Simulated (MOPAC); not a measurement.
# MoHClO3 (SMILES [O]=[Mo](=[O])([OH])[Cl]): PM6-D3H4

What is the vertical ionisation energy of MoHClO3 at PM6-D3H4? 

Program for the calculation: MOPAC 23.2.5.

1 further run of the same task is left out (set aside as unsound or not needed).

## 1. Starting point

MoHClO3 has 6 atoms, charge 0, and is taken as a singlet. SMILES: `[O]=[Mo](=[O])([OH])[Cl]`. Geometry: optimised at PM6-D3H4. This is one conformer, not always the lowest.

Bond lengths: O1–Mo2 1.689 Å, Mo2–O3 1.689 Å, Mo2–O4 1.873 Å, Mo2–Cl5 2.286 Å, O4–H6 0.921 Å. Angles: O1–Mo2–O3 110.2°, O1–Mo2–O4 117.9°, O1–Mo2–Cl5 100.6°, O3–Mo2–O4 117.9°, O3–Mo2–Cl5 100.6°, O4–Mo2–Cl5 106.4°, Mo2–O4–H6 174.0°.

## 2. Vibrational wavenumbers at PM6-D3H4

mol.mop reads:

```
PM6-D3H4 FORCE THERMO AUX(PRECISION=6) T=10M THREADS=1
ClHMoO3 charge 0
[O]=[Mo](=[O])([OH])[Cl]
O      1.406331 +1    -1.005277 +1     0.983491 +1
Mo     0.226807 +1    -0.333318 +1    -0.021347 +1
O     -0.511450 +1    -1.540409 +1    -0.943463 +1
O     -0.860539 +1     1.018148 +1     0.685140 +1
Cl     1.542241 +1     0.658491 +1    -1.606206 +1
H     -1.434060 +1     1.615019 +1     1.089315 +1
```

The run is started by

```bash
$ mopac mol.mop
```

mol.out, shortened:

```text
MOPAC v23.2.5
PM6-D3H4 CALCULATION RESULTS
[...]
           Empirical Formula: H O3 Mo Cl  =     6 atoms
      MOLECULAR POINT GROUP   :   Cs
[...]
 DIPOLE           X         Y         Z       TOTAL
 POINT-CHG.     1.709    -2.449     2.002     3.595
 HYBRID         0.356    -0.511     0.616     0.876
 SUM            2.065    -2.960     2.618     4.459
          GRADIENT NORM =   0.05667
[...]
          ZERO POINT ENERGY      10.768 KCAL/MOL
[...]
 FREQUENCY           102.97         Mo2 -- O 4         +63.5% (261.6%)      0.9%
[...]
 FREQUENCY           171.86         Mo2 -- O 4         +32.0% (125.6%)      0.0%
[...]
 FREQUENCY           731.24         O 4 -- H 6         +85.8% ( 97.0%)      3.8%
[...]
 FREQUENCY           902.88         O 1 -- Mo2         +48.0% ( 70.2%)     90.8%
[...]
 FREQUENCY           916.94         O 1 -- Mo2         +46.6% ( 73.0%)     93.6%
[...]
 FREQUENCY          2443.82         O 4 -- H 6         +99.5% (100.0%)    100.0%
[...]
   TEMP. (K)   PARTITION FUNCTION   H.O.F.    ENTHALPY  HEAT CAPACITY ENTROPY
                                   KCAL/MOL   CAL/MOLE    CAL/K/MOL  CAL/K/MOL
 298.00  VIB.     0.2403D+02                  2372.4245    14.5151    14.2788
         ROT.     0.2269D+06                   888.2803     2.9808    27.4878
         INT.     0.5452D+07                  3260.7048    17.4959    41.7665
         TRA.     0.2342D+28                  1480.4672     4.9680    41.4745
         TOT.                     -167.696    4741.1720    22.4639    83.2410
 200.00  VIB.     0.6246D+01                  1105.9405    11.1215     9.1703
         ROT.     0.1248D+06                   596.1613     2.9808    26.2991
[...]
           FORCE CONSTANT IN CARTESIAN COORDINATES (Millidynes/A)
    ATOM   CHEMICAL       X               Y               Z
   NUMBER   SYMBOL  FORCE CONSTANT  FORCE CONSTANT  FORCE CONSTANT
      1       O        6.683087        0.380034        0.240293
      2      Mo        9.197026        8.718054        4.031158
      3       O        1.162459        5.900660        0.240295
      4       O        1.709234        2.918290        2.826657
      5      Cl        0.212303        0.272728        1.880961
      6       H        0.787317        1.448663        1.572226
[...]
 * JOB ENDED NORMALLY *
[...]
```

Wall time 0.12 s (1 thread of Intel Xeon 6975P-C (Granite Rapids), shared host).

## 3. The doublet cation: the energy at PM6-D3H4

calc.mop reads:

```
pm6-d3h4 disp 1scf charge=1 aux(precision=6) t=10m threads=1
ClHMoO3 energy

O      1.406331 +1    -1.005277 +1     0.983491 +1
Mo     0.226807 +1    -0.333318 +1    -0.021347 +1
O     -0.511450 +1    -1.540409 +1    -0.943463 +1
O     -0.860539 +1     1.018148 +1     0.685140 +1
Cl     1.542241 +1     0.658491 +1    -1.606206 +1
H     -1.434060 +1     1.615019 +1     1.089315 +1
```

The run is started by

```bash
$ mopac calc.mop
```

calc.out, shortened:

```text
MOPAC v23.2.5
PM6-D3H4 CALCULATION RESULTS
[...]
           Empirical Formula: H O3 Mo Cl  =     6 atoms
      MOLECULAR POINT GROUP   :   Cs
[...]
     SCF FIELD WAS ACHIEVED
[...]
                              SUM =         75.80337 KCAL/MOL = FINAL HEAT OF FORMATION
          TOTAL ENERGY            =      -1328.46508 EV
          ELECTRONIC ENERGY       =      -3440.56642 EV
          CORE-CORE REPULSION     =       2112.10134 EV
          COSMO AREA              =        120.18 SQUARE ANGSTROMS
          COSMO VOLUME            =        109.82 CUBIC ANGSTROMS
          IONIZATION POTENTIAL    =         15.868463 EV
          ALPHA SOMO LUMO (EV)    =        -16.082 -6.598
          BETA  SOMO LUMO (EV)    =        -15.868 -9.778
          NO. OF ALPHA ELECTRONS  =         16
          NO. OF BETA  ELECTRONS  =         15
          MOLECULAR WEIGHT        =        180.3991         POINT GROUP:  Cs
[...]
                             CARTESIAN COORDINATES
   1    O        1.406331000    -1.005277000     0.983491000
   2   Mo        0.226807000    -0.333318000    -0.021347000
   3    O       -0.511450000    -1.540409000    -0.943463000
   4    O       -0.860539000     1.018148000     0.685140000
   5   Cl        1.542241000     0.658491000    -1.606206000
   6    H       -1.434060000     1.615019000     1.089315000
           Empirical Formula: H O3 Mo Cl  =     6 atoms
      MOLECULAR POINT GROUP   :   Cs
[...]
              NET ATOMIC CHARGES AND DIPOLE CONTRIBUTIONS
  ATOM NO.   TYPE          CHARGE      No. of ELECS.   s-Pop       p-Pop       d-Pop
    1          O          -0.048735        6.0487     1.74781     4.30093
    2         Mo           1.189343        4.8107     0.24635     0.59216     3.97215
    3          O          -0.048743        6.0487     1.74780     4.30095
    4          O          -0.490639        6.4906     1.61062     4.88002
    5         Cl           0.018897        6.9811     1.99057     4.98758     0.00295
    6          H           0.379879        0.6201     0.62012
 DIPOLE           X         Y         Z       TOTAL
 POINT-CHG.    -1.374     0.136     1.328     1.916
 HYBRID        -0.738     0.338     0.641     1.034
 SUM           -2.112     0.475     1.969     2.926
[...]
                    (S**2)  =    0.865219
[...]
 * JOB ENDED NORMALLY *
[...]
```

Wall time 0.04 s (1 thread of Intel Xeon 6975P-C (Granite Rapids), shared host).

## 4. Summary of results

At PM6-D3H4:

| quantity | value |
| --- | --- |
| run 2, PM6-D3H4: heat of formation | -167.7 kcal/mol |
| run 2, PM6-D3H4: lowest harmonic wavenumber | 103 cm⁻¹ |
| run 2, PM6-D3H4: highest harmonic wavenumber | 2444 cm⁻¹ |
| run 2, PM6-D3H4: zero-point energy | 45.1 kJ/mol |
| doublet cation: total energy | -48.82019 Eh |
| doublet cation: HOMO energy (over α and β) | -15.87 eV |
| doublet cation: LUMO energy (over α and β) | -9.78 eV |
| doublet cation: dispersion energy | -1.32 kJ/mol |
| doublet cation: heat of formation | 75.8 kcal/mol |
| doublet cation: ⟨S²⟩ | 0.865 |
| vertical ionisation energy (to the doublet cation) | 10.559 eV |

In words: The vertical ionisation energy comes to 10.56 eV (243 kcal/mol). All 12 modes (run 2, PM6-D3H4) are real, so the shape is a minimum at this level. ⟨S²⟩ (doublet cation) is 0.87 where a pure doublet has 0.75: the reference is spin-contaminated.
